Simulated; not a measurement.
Working through vertical energies of changing the electron count of C2H6SiSn, SMILES [SnH3][SiH]1C=C1

With the program's Python interface.

Notebook, run cell by cell (the value of a cell's last expression is shown):

**Cell 1**
```python
import dft as az
```

**Cell 2**
```python
def energy(molecule, charge=0, unpaired=0):
    calc = molecule.calculation().basis(gaussian='def2-SVPD').functional('PBE')
    if charge:
        calc = calc.charge(charge)
    if unpaired:
        calc = calc.spin('collinear', total=unpaired)
    report = calc.run().report
    if report['published_state_doubts']:
        print('  doubts:', report['published_state_doubts'])
    return report['free_energy_ev']
```

**Cell 3**
```python
geometry_ang = [
    ('Sn', (-1.6487, 0.1936, -0.6134)),
    ('Si', (0.3511, -0.8242, 0.3654)),
    ('C', (1.8192, -0.207, -0.253)),
    ('C', (1.4746, 0.4085, 0.998)),
    ('H', (-2.6321, -0.9852, -1.4836)),
    ('H', (-2.6617, 0.9602, 0.6528)),
    ('H', (-1.1859, 1.4913, -1.7465)),
    ('H', (0.3775, -1.9752, 1.2486)),
    ('H', (2.6064, -0.235, -0.9783)),
    ('H', (1.5827, 1.1218, 1.813)),
]
system = az.Crystal.molecule()
for symbol, xyz in geometry_ang:
    system = system.atom(symbol, xyz)
```

**Cell 4**
```python
# total-energy differences at one geometry
parent = energy(system, 0, 0)
cation = energy(system, 1, 1)
print(f'E(N)   = {parent:.5f} eV')
print(f'E(N-1) = {cation:.5f} eV  (1 unpaired)')
print(f'vertical ionisation energy {cation - parent:.3f} eV')
anion = energy(system, -1, 1)
print(f'E(N+1) = {anion:.5f} eV  (1 unpaired)')
print(f'vertical electron affinity {parent - anion:.3f} eV' + ('' if anion < parent else ' (unbound in this basis)'))
print(f'fundamental gap IP - EA = {cation + anion - 2 * parent:.3f} eV')
```
Output:
```text
E(N)   = -15866.02283 eV
E(N-1) = -15857.16681 eV  (1 unpaired)
vertical ionisation energy 8.856 eV
E(N+1) = -15865.78742 eV  (1 unpaired)
vertical electron affinity -0.235 eV (unbound in this basis)
fundamental gap IP - EA = 9.091 eV
```

At this unrelaxed geometry removing an electron costs 8.86 eV and an added one is unbound in this basis (by 0.24 eV).

These settings explore the input space; basis and method may be short of convergence. The geometry is a force-field or estimated start, not a minimum of this method, and the basis set is short of its limit. All parts are taken at fixed geometry, without zero-point energy. At an unrelaxed start these energies can be a whole eV from those at the minimum, and a small affinity can change sign. def2 sets replace the cores of elements past krypton by effective core potentials. A negative electron affinity means that the anion is unbound here; its size hangs on the basis and tends to about zero as the basis grows, and so does its part in any gap built on it. It ran for 92 s on 1 thread of Arm Neoverse N1, on a shared host, peak memory 0.47 GiB.
